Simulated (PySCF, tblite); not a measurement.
# C5H14N2: protonation, NMR shifts, part 2 of 4

tblite 0.8.0 and PySCF 2.14.0. Atoms count from 0. Earlier steps stand in the parts before.

### Step 9. Geometry optimisation at PBE0-D3(BJ)/def2-SVP

This step treats C₅H₁₅N₂+, `C[NH+](C)CCCN`.

Job settings and geometry (Å):

```
{"job": {"xc": "PBE0", "basis": "def2-SVP", "d3": "d3bj", "grid": 1, "kind": "geom"}, "charge": 1, "multiplicity": 1}
C     -1.556576     0.573895     1.546488
N     -1.205997    -0.225945     0.359838
C     -2.418438    -0.598163    -0.390121
C     -0.223435     0.465075    -0.523220
C      1.163473     0.593185     0.097390
C      1.791298    -0.771482     0.473531
N      3.171310    -0.717333     0.869583
H     -2.277992     0.037559     2.160283
H     -0.674114     0.775023     2.148643
H     -1.996414     1.519636     1.233651
H     -3.119097    -1.121966     0.257377
H     -2.901074     0.299038    -0.774466
H     -2.166620    -1.247161    -1.226572
H     -0.625582     1.450035    -0.770346
H     -0.142909    -0.115782    -1.444775
H      1.803630     1.069599    -0.648087
H      1.150761     1.248490     0.969887
H      1.725468    -1.445539    -0.386366
H      1.245250    -1.223284     1.311347
H      3.317385    -0.130690     1.681336
H      3.772655    -0.395798     0.121814
H     -0.748632    -1.087688     0.683657
```

Output:

```text
step   0  E = -308.24199187  max force = 0.017682
step   1  E = -308.24413228  max force = 0.002820
step   2  E = -308.24419043  max force = 0.000168
step   3  E = -308.24419653  max force = 0.000243
optimisation converged
```

It took 56 s on 1 thread of Arm Neoverse V1, shared host; peak memory 0.92 GiB.

The steps of the relaxation:

| step | energy from step 0 (eV) | largest force component (eV/Å) |
| --- | --- | --- |
| 0 | 0.0000 | 0.9092 |
| 1 | -0.0582 | 0.1450 |
| 2 | -0.0598 | 0.0086 |
| 3 | -0.0600 | 0.0125 |

Distances of close pairs at the start and the end, largest changes first:

| bond | before (Å) | after (Å) | change (Å) |
| --- | --- | --- | --- |
| N1–C3 | 1.491 | 1.507 | +0.016 |
| N1–C2 | 1.473 | 1.486 | +0.012 |
| C5–H18 | 1.097 | 1.110 | +0.012 |
| C0–N1 | 1.473 | 1.485 | +0.012 |
| C4–C5 | 1.549 | 1.536 | -0.012 |
| C4–H16 | 1.091 | 1.103 | +0.012 |
| C5–H17 | 1.095 | 1.106 | +0.011 |
| C4–H15 | 1.092 | 1.102 | +0.010 |

The final coordinates are the input of the step that follows.

| at the end point | value |
| --- | --- |
| point group (found at 0.08 Å tolerance) | C1 |
| rotational constants (GHz, main isotopes) | 5.090, 1.183, 1.131 |

### Step 10. Harmonic vibrations (C5H15N2+, C[NH+](C)CCCN): PBE0-D3(BJ)/def2-SVP

Job settings and geometry (Å):

```
{"job": {"xc": "PBE0", "basis": "def2-SVP", "d3": "d3bj", "grid": 2, "kind": "hessian"}, "charge": 1, "multiplicity": 1}
C     -1.522149     0.547255     1.555281
N     -1.211663    -0.238348     0.333381
C     -2.445562    -0.601894    -0.410034
C     -0.210425     0.444035    -0.563169
C      1.161203     0.593934     0.063252
C      1.805013    -0.731209     0.499412
N      3.152805    -0.661872     0.974717
H     -2.233988    -0.014690     2.172171
H     -0.601921     0.725644     2.122293
H     -1.965375     1.504829     1.253297
H     -3.133376    -1.129647     0.262036
H     -2.918085     0.317563    -0.778342
H     -2.180310    -1.246740    -1.256617
H     -0.653946     1.411545    -0.841306
H     -0.154289    -0.175285    -1.470906
H      1.796128     1.064455    -0.704810
H      1.142883     1.308586     0.903045
H      1.767723    -1.437570    -0.350330
H      1.195842    -1.198504     1.300420
H      3.258250    -0.061953     1.788149
H      3.804418    -0.351505     0.259232
H     -0.770560    -1.113614     0.642731
```

Output:

```text
coarse grid: 16856 points
cycle   1  E = -308.1482893154  dE =  7.499e-01  |g| = 4.896e-01  |ddm| = 4.344e+00
cycle   2  E = -308.1209879051  dE =  2.730e-02  |g| = 6.319e-01  |ddm| = 1.556e+00
cycle   3  E = -308.2069273657  dE = -8.594e-02  |g| = 5.099e-02  |ddm| = 7.931e-01
cycle   4  E = -308.2073695567  dE = -4.422e-04  |g| = 2.246e-02  |ddm| = 6.863e-02
cycle   5  E = -308.2074815167  dE = -1.120e-04  |g| = 5.709e-03  |ddm| = 2.452e-02
cycle   6  E = -308.2074887503  dE = -7.234e-06  |g| = 1.085e-03  |ddm| = 6.476e-03
final grid: 158608 points
cycle   7  E = -308.2443143152  dE = -5.408e-05  |g| = 9.482e-03  |ddm| = 4.106e-02
cycle   8  E = -308.2443106847  dE =  3.631e-06  |g| = 1.037e-02  |ddm| = 2.146e-02
cycle   9  E = -308.2443371942  dE = -2.651e-05  |g| = 6.165e-04  |ddm| = 1.088e-02
cycle  10  E = -308.2443372686  dE = -7.446e-08  |g| = 2.257e-04  |ddm| = 7.770e-04
cycle  11  E = -308.2443372794  dE = -1.074e-08  |g| = 4.135e-05  |ddm| = 2.757e-04
cycle  12  E = -308.2443372797  dE = -3.155e-10  |g| = 1.716e-05  |ddm| = 5.395e-05
cycle  13  E = -308.2443372798  dE = -7.174e-11  |g| = 2.098e-06  |ddm| = 1.962e-05
converged SCF energy = -308.2443372798

mode    cm-1
  1      52.5
  2      94.2
  3     106.9
  4     201.6
  5     240.5
  6     261.8
  7     300.6
  8     312.6
  9     350.5
 10     420.1
 11     445.4
 12     559.3
 13     730.3
 14     739.9
 15     819.8
 16     864.4
 17     948.3
 18     993.9
 19    1029.6
 20    1040.3
 21    1049.7
 22    1081.8
 23    1115.4
 24    1165.0
 25    1199.9
 26    1221.4
 27    1246.3
 28    1297.3
 29    1303.6
 30    1335.7
 31    1381.6
 32    1388.3
 33    1403.1
 34    1419.9
 35    1422.2
 36    1430.3
 37    1449.1
 38    1454.9
 39    1460.0
 40    1464.9
 41    1474.4
 42    1479.0
 43    1483.4
 44    1490.9
 45    1642.7
 46    2992.0
 47    3066.1
 48    3077.3
 49    3092.9
 50    3096.3
 51    3098.5
 52    3131.3
 53    3165.2
 54    3215.0
 55    3215.9
 56    3218.8
 57    3228.5
 58    3456.5
 59    3567.5
 60    3660.2
ZPE 554.202  H(298)-E 581.186  G(298)-E 466.883 kJ/mol  S 383.37 J/(mol K)
```

Run time: 21 min. Hardware: 1 thread of Arm Neoverse V1, shared host; peak memory 2.9 GiB.

Zero-point energy 554.20 kJ/mol (xTB gave 536.21).

### Step 11. Single point (C₅H₁₅N₂+, C[NH+](C)CCCN): wB97X-D3(BJ)/def2-TZVP

Geometry: PBE0-D3(BJ)/def2-SVP.

The job, as its differences from that of step 10:

```diff
@@ -1,2 +1,2 @@
-{"job": {"xc": "PBE0", "basis": "def2-SVP", "d3": "d3bj", "grid": 2, "kind": "hessian"}, "charge": 1, "multiplicity": 1}
+{"job": {"kind": "sp", "xc": "wB97X", "basis": "def2-TZVP", "d3": "d3bj", "grid": 2}, "charge": 1, "multiplicity": 1}
 C     -1.522149     0.547255     1.555281
```

Output:

```text
coarse grid: 16856 points
cycle   1  E = -309.0498115549  dE =  1.184e+00  |g| = 5.327e-01  |ddm| = 3.024e+00
cycle   2  E = -309.0812645885  dE = -3.145e-02  |g| = 4.795e-01  |ddm| = 9.394e-01
cycle   3  E = -309.1262278632  dE = -4.496e-02  |g| = 5.212e-02  |ddm| = 3.028e-01
cycle   4  E = -309.1268164376  dE = -5.886e-04  |g| = 1.853e-02  |ddm| = 7.607e-02
cycle   5  E = -309.1268919586  dE = -7.552e-05  |g| = 4.994e-03  |ddm| = 2.248e-02
cycle   6  E = -309.1268975609  dE = -5.602e-06  |g| = 1.325e-03  |ddm| = 6.708e-03
final grid: 158608 points
cycle   7  E = -309.1013402264  dE = -8.404e-05  |g| = 4.232e-03  |ddm| = 4.869e-02
cycle   8  E = -309.1013428844  dE = -2.658e-06  |g| = 2.832e-03  |ddm| = 8.873e-03
cycle   9  E = -309.1013444919  dE = -1.607e-06  |g| = 4.055e-04  |ddm| = 2.194e-03
cycle  10  E = -309.1013445334  dE = -4.155e-08  |g| = 2.078e-04  |ddm| = 1.071e-03
cycle  11  E = -309.1013445435  dE = -1.014e-08  |g| = 3.051e-05  |ddm| = 2.155e-04
cycle  12  E = -309.1013445442  dE = -6.344e-10  |g| = 1.116e-05  |ddm| = 1.350e-04
converged SCF energy = -309.1013445442
```

It took 32 s on 1 thread of Arm Neoverse V1, shared host; peak memory 1.6 GiB.

### Step 12. Single point (C₅H₁₄N₂): wB97X-D3(BJ)/def2-TZVP in N,N-dimethylformamide

Geometry: PBE0-D3(BJ)/def2-SVP.

Job settings and geometry (Å):

```
{"job": {"kind": "sp", "xc": "wB97X", "basis": "def2-TZVP", "d3": "d3bj", "grid": 2, "solvent": "N,N-dimethylformamide"}, "charge": 0, "multiplicity": 1}
C     -1.470836     0.576304     1.529891
N     -1.181872    -0.185755     0.343188
C     -2.381456    -0.589663    -0.341891
C     -0.236989     0.462368    -0.542331
C      1.169616     0.570987     0.029070
C      1.778538    -0.774482     0.416567
N      3.116387    -0.730017     0.970015
H     -2.154039     0.010365     2.181305
H     -0.554348     0.768861     2.106507
H     -1.946923     1.561093     1.313067
H     -3.036741    -1.152748     0.340692
H     -2.971355     0.266950    -0.743482
H     -2.132087    -1.248641    -1.187775
H     -0.594225     1.473995    -0.850886
H     -0.189688    -0.138179    -1.466832
H      1.809056     1.062452    -0.725391
H      1.181985     1.241974     0.906732
H      1.787867    -1.431425    -0.471704
H      1.109066    -1.274004     1.134921
H      3.124422    -0.174132     1.823622
H      3.749489    -0.258758     0.325597
```

Output:

```text
final grid: 153232 points
cycle   1  E = -308.7278735499  dE = -1.043e-03  |g| = 1.780e-02  |ddm| = 2.350e-01
cycle   2  E = -308.7279853057  dE = -1.118e-04  |g| = 1.232e-02  |ddm| = 6.115e-02
cycle   3  E = -308.7280206021  dE = -3.530e-05  |g| = 3.557e-03  |ddm| = 1.598e-02
cycle   4  E = -308.7280284922  dE = -7.890e-06  |g| = 1.069e-03  |ddm| = 1.577e-02
cycle   5  E = -308.7280292596  dE = -7.674e-07  |g| = 3.487e-04  |ddm| = 5.187e-03
cycle   6  E = -308.7280293089  dE = -4.923e-08  |g| = 1.192e-04  |ddm| = 9.178e-04
cycle   7  E = -308.7280293191  dE = -1.020e-08  |g| = 4.205e-05  |ddm| = 6.244e-04
cycle   8  E = -308.7280293199  dE = -8.023e-10  |g| = 1.161e-05  |ddm| = 1.283e-04
converged SCF energy = -308.7280293199
```

Run time: 30 s. Hardware: 1 thread of Arm Neoverse V1, shared host; peak memory 1.7 GiB.

### Step 13. Single point (C₅H₁₅N₂+, C[NH+](C)CCCN): wB97X-D3(BJ)/def2-TZVP in N,N-dimethylformamide

Geometry: PBE0-D3(BJ)/def2-SVP.

Job settings and geometry (Å):

```
{"job": {"kind": "sp", "xc": "wB97X", "basis": "def2-TZVP", "d3": "d3bj", "grid": 2, "solvent": "N,N-dimethylformamide"}, "charge": 1, "multiplicity": 1}
C     -1.522149     0.547255     1.555281
N     -1.211663    -0.238348     0.333381
C     -2.445562    -0.601894    -0.410034
C     -0.210425     0.444035    -0.563169
C      1.161203     0.593934     0.063252
C      1.805013    -0.731209     0.499412
N      3.152805    -0.661872     0.974717
H     -2.233988    -0.014690     2.172171
H     -0.601921     0.725644     2.122293
H     -1.965375     1.504829     1.253297
H     -3.133376    -1.129647     0.262036
H     -2.918085     0.317563    -0.778342
H     -2.180310    -1.246740    -1.256617
H     -0.653946     1.411545    -0.841306
H     -0.154289    -0.175285    -1.470906
H      1.796128     1.064455    -0.704810
H      1.142883     1.308586     0.903045
H      1.767723    -1.437570    -0.350330
H      1.195842    -1.198504     1.300420
H      3.258250    -0.061953     1.788149
H      3.804418    -0.351505     0.259232
H     -0.770560    -1.113614     0.642731
```

Output:

```text
final grid: 158608 points
cycle   1  E = -309.1979516247  dE = -2.790e-03  |g| = 3.015e-02  |ddm| = 3.597e-01
cycle   2  E = -309.1982031735  dE = -2.515e-04  |g| = 2.359e-02  |ddm| = 8.990e-02
cycle   3  E = -309.1983221317  dE = -1.190e-04  |g| = 4.823e-03  |ddm| = 2.234e-02
cycle   4  E = -309.1983368700  dE = -1.474e-05  |g| = 1.529e-03  |ddm| = 2.034e-02
cycle   5  E = -309.1983380559  dE = -1.186e-06  |g| = 5.390e-04  |ddm| = 5.176e-03
cycle   6  E = -309.1983381704  dE = -1.144e-07  |g| = 1.631e-04  |ddm| = 1.303e-03
cycle   7  E = -309.1983381874  dE = -1.700e-08  |g| = 6.965e-05  |ddm| = 7.448e-04
cycle   8  E = -309.1983381898  dE = -2.454e-09  |g| = 1.574e-05  |ddm| = 2.475e-04
converged SCF energy = -309.1983381898
```

It took 32 s on 1 thread of Arm Neoverse V1, shared host; peak memory 1.6 GiB.

### Step 14. Geometry optimisation with GFN2-xTB

This step treats C5H15N2+, `CN(C)CCC[NH3+]`.

Job settings and geometry (Å):

```
{"job": {"kind": "relax", "xc": "GFN2-xTB", "basis": "xTB"}, "charge": 1, "multiplicity": 1}
C     -1.454600     0.570200     1.524600
N     -1.192600    -0.177100     0.320200
C     -2.364000    -0.597300    -0.338700
C     -0.239500     0.477000    -0.562900
C      1.166400     0.567100     0.040400
C      1.767500    -0.776200     0.407800
N      3.116800    -0.724200     0.959000
H     -2.142600     0.019400     2.186300
H     -0.545300     0.762000     2.105300
H     -1.956300     1.558400     1.318400
H     -3.043700    -1.156700     0.333800
H     -2.979800     0.260200    -0.743600
H     -2.143300    -1.246300    -1.171200
H     -0.586800     1.472100    -0.859800
H     -0.197200    -0.121300    -1.466300
H      1.802700     1.064400    -0.704400
H      1.183200     1.248100     0.909700
H      1.784300    -1.442900    -0.475200
H      1.107000    -1.268100     1.143300
H      3.133700    -0.171300     1.832500
H      3.741900    -0.246200     0.330700
H      3.325100    -1.302800     0.130800
```

Output:

```text
step      E/eV     max force
  0    -643.95653    3.274
  1    -644.42933    3.116
  2    -645.23824    2.569
  3    -645.67996    2.477
  4    -645.99271    1.953
  5    -646.28133    0.913
  6    -646.34198    0.729
  7    -646.42077    0.649
  8    -646.45237    0.500
  9    -646.47869    0.400
 10    -646.48929    0.307
 11    -646.49382    0.184
 12    -646.49612    0.135
 13    -646.49848    0.124
 14    -646.50010    0.117
 15    -646.50133    0.081
 16    -646.50260    0.109
 17    -646.50449    0.134
 18    -646.50705    0.141
 19    -646.50977    0.157
 20    -646.51207    0.122
 21    -646.51417    0.120
 22    -646.51652    0.127
 23    -646.51920    0.114
 24    -646.52178    0.135
 25    -646.52393    0.101
 26    -646.52592    0.124
 27    -646.52839    0.148
 28    -646.53162    0.147
 29    -646.53524    0.136
 30    -646.53874    0.125
 31    -646.54186    0.142
 32    -646.54459    0.144
 33    -646.54710    0.116
 34    -646.54929    0.097
 35    -646.55059    0.166
 36    -646.55160    0.132
 37    -646.55297    0.063
 38    -646.55392    0.062
 39    -646.55481    0.057
 40    -646.55559    0.069
 41    -646.55639    0.069
 42    -646.55712    0.062
 43    -646.55769    0.047
 44    -646.55811    0.044
 45    -646.55867    0.050
 46    -646.55938    0.069
 47    -646.56017    0.078
 48    -646.56092    0.073
 49    -646.56169    0.060
 50    -646.56253    0.066
 51    -646.56333    0.077
 52    -646.56396    0.069
 53    -646.56444    0.053
 54    -646.56487    0.051
 55    -646.56523    0.036
 56    -646.56550    0.031
 57    -646.56570    0.029
 58    -646.56588    0.032
 59    -646.56608    0.036
 60    -646.56630    0.033
 61    -646.56656    0.041
 62    -646.56685    0.041
 63    -646.56728    0.056
 64    -646.56777    0.058
 65    -646.56828    0.044
 66    -646.56869    0.043
 67    -646.56904    0.049
 68    -646.56939    0.049
 69    -646.56979    0.044
 70    -646.57025    0.045
 71    -646.57076    0.053
 72    -646.57128    0.069
 73    -646.57176    0.069
 74    -646.57217    0.050
 75    -646.57255    0.045
 76    -646.57298    0.052
 77    -646.57348    0.045
 78    -646.57397    0.044
 79    -646.57439    0.037
 80    -646.57472    0.045
 81    -646.57490    0.038
 82    -646.57515    0.034
 83    -646.57532    0.025
 84    -646.57553    0.026
 85    -646.57563    0.024
 86    -646.57580    0.023
 87    -646.57592    0.023
 88    -646.57603    0.020
 89    -646.57612    0.018
 90    -646.57620    0.019
 91    -646.57629    0.021
 92    -646.57638    0.021
 93    -646.57647    0.024
 94    -646.57657    0.022
 95    -646.57671    0.024
 96    -646.57686    0.024
 97    -646.57701    0.024
 98    -646.57714    0.022
 99    -646.57723    0.020
100    -646.57731    0.020
101    -646.57737    0.023
102    -646.57743    0.024
103    -646.57748    0.023
104    -646.57755    0.022
105    -646.57768    0.029
106    -646.57789    0.042
107    -646.57815    0.041
108    -646.57840    0.035
109    -646.57862    0.032
110    -646.57880    0.028
111    -646.57897    0.033
112    -646.57910    0.028
113    -646.57923    0.031
114    -646.57934    0.023
115    -646.57945    0.020
116    -646.57952    0.018
117    -646.57960    0.014
118    -646.57965    0.019
119    -646.57969    0.016
120    -646.57972    0.010
```

Hardware: 1 thread of Arm Neoverse V1, shared host.

Relaxation path: (not every step is listed)

| step | energy from step 0 (eV) | largest force (eV/Å) |
| --- | --- | --- |
| 0 | 0.0000 | 3.2741 |
| 1 | -0.4728 | 3.1163 |
| 2 | -1.2817 | 2.5693 |
| 3 | -1.7234 | 2.4768 |
| 4 | -2.0362 | 1.9529 |
| 5 | -2.3248 | 0.9130 |
| 6 | -2.3854 | 0.7288 |
| 7 | -2.4642 | 0.6487 |
| 8 | -2.4958 | 0.4999 |
| 18 | -2.5505 | 0.1405 |
| 28 | -2.5751 | 0.1470 |
| 38 | -2.5974 | 0.0620 |
| 48 | -2.6044 | 0.0725 |
| 58 | -2.6093 | 0.0324 |
| 68 | -2.6129 | 0.0490 |
| 78 | -2.6174 | 0.0441 |
| 88 | -2.6195 | 0.0198 |
| 98 | -2.6206 | 0.0216 |
| 108 | -2.6219 | 0.0351 |
| 115 | -2.6229 | 0.0202 |
| 116 | -2.6230 | 0.0181 |
| 117 | -2.6231 | 0.0145 |
| 118 | -2.6231 | 0.0187 |
| 119 | -2.6232 | 0.0160 |
| 120 | -2.6232 | 0.0098 |

Close pairs (by a distance rule), those that changed most:

| bond | before (Å) | after (Å) | change (Å) |
| --- | --- | --- | --- |
| N1–C2 | 1.408 | 1.454 | +0.046 |
| C5–N6 | 1.458 | 1.496 | +0.037 |
| C2–H11 | 1.131 | 1.097 | -0.034 |
| C0–H9 | 1.127 | 1.097 | -0.030 |
| N6–H20 | 1.007 | 1.028 | +0.021 |
| C2–H10 | 1.108 | 1.088 | -0.020 |
| C5–H17 | 1.107 | 1.090 | -0.017 |
| C0–H7 | 1.102 | 1.088 | -0.014 |

The end geometry stands in the next job.

### Step 15. Harmonic vibrations with GFN2-xTB

Job settings and geometry (Å):

```
{"job": {"kind": "ir", "xc": "GFN2-xTB", "basis": "xTB"}, "charge": 1, "multiplicity": 1}
C     -1.488176     0.710784     1.545470
N     -1.041512    -0.096369     0.421751
C     -2.170008    -0.766817    -0.203023
C     -0.257618     0.675126    -0.531597
C      1.216200     0.689587    -0.092007
C      1.679793    -0.751753     0.052105
N      2.936129    -0.842833     0.858670
H     -1.958035     0.061066     2.280979
H     -0.638228     1.202904     2.014735
H     -2.213085     1.479068     1.247932
H     -2.674018    -1.372235     0.547347
H     -2.898097    -0.065498    -0.628746
H     -1.810881    -1.423560    -0.993879
H     -0.616966     1.707559    -0.635852
H     -0.323981     0.197187    -1.510588
H      1.810978     1.237218    -0.822012
H      1.290850     1.199184     0.869722
H      1.858148    -1.203133    -0.923477
H      0.882412    -1.299752     0.561854
H      2.773462    -0.438490     1.790236
H      3.689167    -0.311603     0.402384
H      3.236614    -1.819003     0.968693
```

Output:

```text
mode    cm-1     km/mol
  1      57.6     11.14
  2      63.7     15.80
  3     116.5      3.00
  4     197.5      0.97
  5     212.9      0.38
  6     220.6      0.93
  7     228.4      4.14
  8     308.0      2.84
  9     357.4     20.24
 10     414.0      1.80
 11     431.3      3.17
 12     528.1      0.60
 13     773.7     30.29
 14     838.7     24.49
 15     865.7     32.71
 16     900.1      4.80
 17     939.2     28.70
 18     995.7     14.95
 19    1013.2      4.74
 20    1038.3     10.09
 21    1065.6      1.59
 22    1070.5     27.51
 23    1081.2      9.88
 24    1100.2     16.40
 25    1157.3     17.42
 26    1189.5     17.95
 27    1210.5     32.03
 28    1236.4      6.07
 29    1262.2     17.97
 30    1272.7      2.78
 31    1281.2     11.54
 32    1322.1      2.50
 33    1344.8     22.01
 34    1364.4    186.38
 35    1417.9      0.30
 36    1428.8      0.15
 37    1428.9     82.68
 38    1438.3     84.01
 39    1447.3      4.41
 40    1466.2      4.09
 41    1472.7      3.69
 42    1482.2      1.81
 43    1489.3      5.65
 44    1493.7      9.68
 45    1498.6     10.27
 46    2891.1     28.22
 47    2905.6     27.85
 48    2913.5     94.71
 49    2983.9      2.04
 50    2987.3      7.64
 51    2996.1     27.80
 52    3017.7     26.97
 53    3018.1     32.46
 54    3019.9     33.78
 55    3031.3     11.11
 56    3034.6     41.81
 57    3036.7     14.78
 58    3237.0     78.25
 59    3244.5     55.93
 60    3256.1     50.28
ZPE 532.918  H(298)-E 560.560  G(298)-E 444.845 kJ/mol  S 388.11 J/(mol K)
```

The strongest bands and the atoms that carry them (share of the mass-weighted mode):

| cm⁻¹ | km/mol | atoms |
| --- | --- | --- |
| 1364 | 186.4 | H19 27 %, H21 26 %, H20 26 %, N6 14 % |
| 1429 | 82.7 | H21 53 %, H19 22 %, H20 18 % |
| 1438 | 84.0 | H20 43 %, H19 38 % |
| 2914 | 94.7 | H11 80 %, H9 11 % |
| 3035 | 41.8 | H10 61 %, H7 25 % |
| 3237 | 78.2 | H19 61 %, H20 31 % |
| 3244 | 55.9 | H20 58 %, H19 30 % |
| 3256 | 50.3 | H21 87 % |

### Step 16. Optimising the geometry at PBE0-D3(BJ)/def2-SVP

This step treats C5H15N2+, `CN(C)CCC[NH3+]`.

The job, as its differences from that of step 15:

```diff
@@ -1,2 +1,2 @@
-{"job": {"kind": "ir", "xc": "GFN2-xTB", "basis": "xTB"}, "charge": 1, "multiplicity": 1}
+{"job": {"xc": "PBE0", "basis": "def2-SVP", "d3": "d3bj", "grid": 1, "kind": "geom"}, "charge": 1, "multiplicity": 1}
 C     -1.488176     0.710784     1.545470
```

Output:

```text
step   0  E = -308.23661550  max force = 0.014155
step   1  E = -308.23895064  max force = 0.002996
step   2  E = -308.23906947  max force = 0.000515
step   3  E = -308.23905522  max force = 0.001197
step   4  E = -308.23910262  max force = 0.000475
step   5  E = -308.23911617  max force = 0.000092
optimisation converged
```

It took 79 s on 1 thread of Arm Neoverse V1, shared host; peak memory 0.92 GiB.

Relaxation path:

| step | energy from step 0 (eV) | largest force component (eV/Å) |
| --- | --- | --- |
| 0 | 0.0000 | 0.7279 |
| 1 | -0.0635 | 0.1541 |
| 2 | -0.0668 | 0.0265 |
| 3 | -0.0664 | 0.0616 |
| 4 | -0.0677 | 0.0244 |
| 5 | -0.0680 | 0.0047 |

Close pairs (by a distance rule), those that changed most:

| bond | before (Å) | after (Å) | change (Å) |
| --- | --- | --- | --- |
| C4–H16 | 1.091 | 1.104 | +0.013 |
| C0–H9 | 1.097 | 1.111 | +0.013 |
| C2–H11 | 1.097 | 1.110 | +0.013 |
| C4–H15 | 1.089 | 1.102 | +0.013 |
| C0–H8 | 1.088 | 1.101 | +0.013 |
| C3–H13 | 1.098 | 1.111 | +0.012 |
| C2–H10 | 1.088 | 1.100 | +0.012 |
| C0–H7 | 1.088 | 1.099 | +0.011 |

The end geometry stands in the next job.

| at the end point | value |
| --- | --- |
| point group (found at 0.08 Å tolerance) | C1 |
| rotational constants (GHz, main isotopes) | 4.675, 1.238, 1.205 |

(Continued in part 3 of 4.)
